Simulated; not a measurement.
# NiIr: substituted relatives

Program: an electronic-structure code. Level of theory: DFT PBE, scalar-relativistic, plane waves, PAW. These are calculated values, not measurements.

## 1. Starting point

The structure is trigonal, space group R-3m (No. 166). The conventional cell has a = 2.673 Å, b = 2.673 Å, c = 12.504 Å, α = 90.00°, β = 90.00°, γ = 120.00°. Ni (site symmetry -3m) is surrounded by 6 Ir at 2.59 Å and 6 Ni at 2.67 Å. Around Ir (site symmetry -3m) lie 6 Ni at 2.59 Å and 6 Ir at 2.67 Å.

Coordinates:

```xyz
2
Lattice="1.3367 0.7717 4.1680 -1.3367 0.7717 4.1680 0.0000 -1.5435 4.1680" Properties=species:S:1:pos:R:3 pbc="T T T"
Ni    0.0000    0.0000    6.2521
Ir    0.0000    0.0000    0.0000
```

It goes back to a database entry, which need not be the stable form.

This cell was relaxed beforehand with the same method: volume 12.90 Å³/atom, gap on the mesh none (metal).

## 2. Ni → Sr: the starting cell

SrIr starts from the relaxed positions of NiIr, with all lengths scaled by 1.177 from the atoms' radii.

## 3. A first look on a coarse mesh (SrIr)

File input.yaml:

```yaml
crystal:
  lattice:
    - [1.5727302752, 0.9080162478, 4.904030464]
    - [-1.5727302752, 0.9080162478, 4.904030464]
    - [0.0, -1.8160324956, 4.904030464]
  atoms:
    - { symbol: Sr, position: [0.5, 0.5, 0.5] }
    - { symbol: Ir, position: [0.0, 0.0, 0.0] }
basis:
  ecutwfc: 420
kpoints:
  mp_grid: { grid: [6, 6, 6] }
hamiltonian:
  xc: pbe
scf:
  occupations: { method: gaussian, width: 0.1 }
output:
  forces: true
  stress: true
  eigenvalues: true
```

Q: Estimate wall time and peak memory on 1 thread of an Arm CPU, shared host.

About 2.6 s, with a peak of 0.36 GiB.
